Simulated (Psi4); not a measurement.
**PBE0/def2-SVP (sweep point 6) run of ZnHBr (SMILES [ZnH][Br])**

What is the vertical ionisation energy of ZnHBr at PBE0/def2-SVP (sweep point 6)? 

Program for the calculation: Psi4 1.11.

5 further runs of the same task are left out: 1 that didn't finish, 4 set aside as unsound or not needed.

## (1) The structure to begin with

The species is ZnHBr (3 atoms), meant as a singlet with charge 0. SMILES: `[ZnH][Br]`. The coordinates come from a PBE0-D4/def2-TZVP relaxation.

Bond lengths: Zn1–Br2 2.242 Å, Zn1–H3 1.524 Å. Angles: Br2–Zn1–H3 180.0°.

## (2) The energy at PBE0/def2-SVP (sweep point 6)

File brhzn.inp:

```
memory 1.6 GB

molecule molecule1 {
  0 1
  Zn    -0.193800    -0.111300    -0.118200
  Br     1.589400     0.729900     0.948500
  H     -1.406500    -0.683300    -0.843500
  symmetry c1
}

set basis def2-SVP
set puream true
set scf_type pk
set dft_radial_points 99
set dft_spherical_points 590
set d_convergence 1e-08
set e_convergence 1e-08

energy("pbe0")
```

Run with:

```sh
$ psi4 -n 1 brhzn.inp brhzn.out
```

brhzn.out:

```text
[...]
  Running in c1 symmetry.
[...]
  Nuclear repulsion =  263.194240811802160
[...]
  Multiplicity = 1
[...]
  Nalpha       = 33
  Nbeta        = 33
[...]
    Number of basis functions: 68
[...]
   @RKS iter   1: -4351.08914576569077   -2.68020e+00   3.72341e-02 DIIS/ADIIS
[...]
   @RKS iter  13: -4353.07823432294845    0.00000e+00   1.58033e-09 DIIS
[...]
    Orbital Energies [Eh]
    ---------------------
    Doubly Occupied:
       1A   -483.168579     2A   -347.643531     3A    -62.602598
       4A    -56.391234     5A    -56.389594     6A    -56.389594
       7A    -42.394164     8A    -37.348807     9A    -37.348807
      10A    -37.347422    11A     -8.748204    12A     -6.558857
      13A     -6.552209    14A     -6.552209    15A     -4.919505
      16A     -3.296404    17A     -3.296404    18A     -3.294567
      19A     -2.645113    20A     -2.643085    21A     -2.643085
      22A     -2.637802    23A     -2.637801    24A     -0.765761
      25A     -0.557241    26A     -0.547664    27A     -0.547664
      28A     -0.547170    29A     -0.547170    30A     -0.375087
      31A     -0.326880    32A     -0.296955    33A     -0.296955
[...]
  @RKS Final Energy: -4353.07823432294845
   => Energetics <=
    Nuclear Repulsion Energy =            263.1942408118021604
    One-Electron Energy =               -6590.4446954280419959
    Two-Electron Energy =                2096.6345162895554495
    DFT Exchange-Correlation Energy =    -122.4622959962636060
    Empirical Dispersion Energy =           0.0000000000000000
    VV10 Nonlocal Energy =                  0.0000000000000000
    Total Energy =                      -4353.0782343229475373
[...]
 Multipole Moments:
 ------------------------------------------------------------------------------------
     Multipole            Electronic (a.u.)      Nuclear  (a.u.)        Total (a.u.)
 ------------------------------------------------------------------------------------
 L = 1.  Multiply by 2.5417464519 to convert [e a0] to [Debye]
 Dipole X            :         -0.0001050            0.0000684           -0.0000366
 Dipole Y            :         -0.0001549            0.0001010           -0.0000540
 Dipole Z            :          5.9620810           -6.6630711           -0.7009902
 Magnitude           :                                                    0.7009902
[...]
```

Run time: 8.1 s. Hardware: 1 thread of Intel Xeon Platinum 8259CL at 2.50GHz (Skylake/Cascade Lake), shared host; peak memory 0.48 GiB.

## (3) The doublet cation at the same level

File calc.inp:

```
memory 1.6 GB

molecule {
  1 2
  Zn    -0.193800    -0.111300    -0.118200
  Br     1.589400     0.729900     0.948500
  H     -1.406500    -0.683300    -0.843500
  symmetry c1
}

set {
  reference uks
  puream true
  scf_type pk
  dft_radial_points 99
  dft_spherical_points 590
  d_convergence 1e-08
  e_convergence 1e-08
  maxiter 150
}

energy("pbe0/def2-SVP")
```

Run with:

```sh
$ psi4 calc.inp calc.out -n 1
```

calc.out:

```text
[...]
  Running in c1 symmetry.
[...]
  Nuclear repulsion =  263.194240811802160
[...]
  Multiplicity = 2
[...]
  Nalpha       = 33
  Nbeta        = 32
[...]
    Number of basis functions: 68
[...]
   @UKS iter   1: -4350.71583862457464   -2.30690e+00   3.67877e-02 ADIIS/DIIS
[...]
   @UKS iter  17: -4352.68016168722443    0.00000e+00   2.61563e-09 DIIS
[...]
   @S^2 Observed:                7.524425965E-01
[...]
    Orbital Energies [Eh]
    ---------------------
    Alpha Occupied:
       1A   -483.527935     2A   -347.879055     3A    -62.961087
       4A    -56.753993     5A    -56.747565     6A    -56.746096
       7A    -42.629560     8A    -37.584452     9A    -37.583413
      10A    -37.583221    11A     -9.108486    12A     -6.928570
      13A     -6.911192    14A     -6.905039    15A     -5.155362
      16A     -3.532225    17A     -3.531885    18A     -3.530126
      19A     -3.011815    20A     -3.008829    21A     -3.003925
      22A     -2.991575    23A     -2.991345    24A     -1.119696
      25A     -0.799848    26A     -0.787220    27A     -0.783903
      28A     -0.780593    29A     -0.780581    30A     -0.663182
      31A     -0.662714    32A     -0.612255    33A     -0.535409
[...]
  @UKS Final Energy: -4352.68016168722443
   => Energetics <=
    Nuclear Repulsion Energy =            263.1942408118021604
    One-Electron Energy =               -6570.8784706497845036
    Two-Electron Energy =                2077.2288296539827570
    DFT Exchange-Correlation Energy =    -122.2247615032243573
    Empirical Dispersion Energy =           0.0000000000000000
    VV10 Nonlocal Energy =                  0.0000000000000000
    Total Energy =                      -4352.6801616872244267
[...]
 Multipole Moments:
 ------------------------------------------------------------------------------------
     Multipole            Electronic (a.u.)      Nuclear  (a.u.)        Total (a.u.)
 ------------------------------------------------------------------------------------
 L = 1.  Multiply by 2.5417464519 to convert [e a0] to [Debye]
 Dipole X            :         -0.0000779            0.0000684           -0.0000094
 Dipole Y            :         -0.0001281            0.0001010           -0.0000272
 Dipole Z            :          6.7152855           -6.6630711            0.0522143
 Magnitude           :                                                    0.0522144
[...]
```

Run time: 13 s. Hardware: 1 thread of Intel Xeon Platinum 8259CL at 2.50GHz (Skylake/Cascade Lake), shared host; peak memory 0.48 GiB.

## (4) Results

At PBE0/def2-SVP (sweep point 6):

```
                                          quantity           value
                       singlet ZnHBr: total energy  -4353.07823 Eh
                      singlet ZnHBr: dipole moment          1.78 D
                        singlet ZnHBr: HOMO energy        -8.08 eV
                        singlet ZnHBr: LUMO energy        -0.26 eV
                      singlet ZnHBr: HOMO–LUMO gap         7.82 eV
                      doublet cation: total energy  -4352.68016 Eh
doublet cation: HOMO energy (highest over α and β)       -14.56 eV
 doublet cation: LUMO energy (lowest over α and β)       -13.53 eV
                              doublet cation: ⟨S²⟩           0.752
vertical ionisation energy (to the doublet cation)       10.832 eV
```

Removing an electron at fixed nuclei costs 10.83 eV (1045 kJ/mol). −ε(HOMO) before ionisation, 8.08 eV, is 2.75 eV below this ionisation energy.
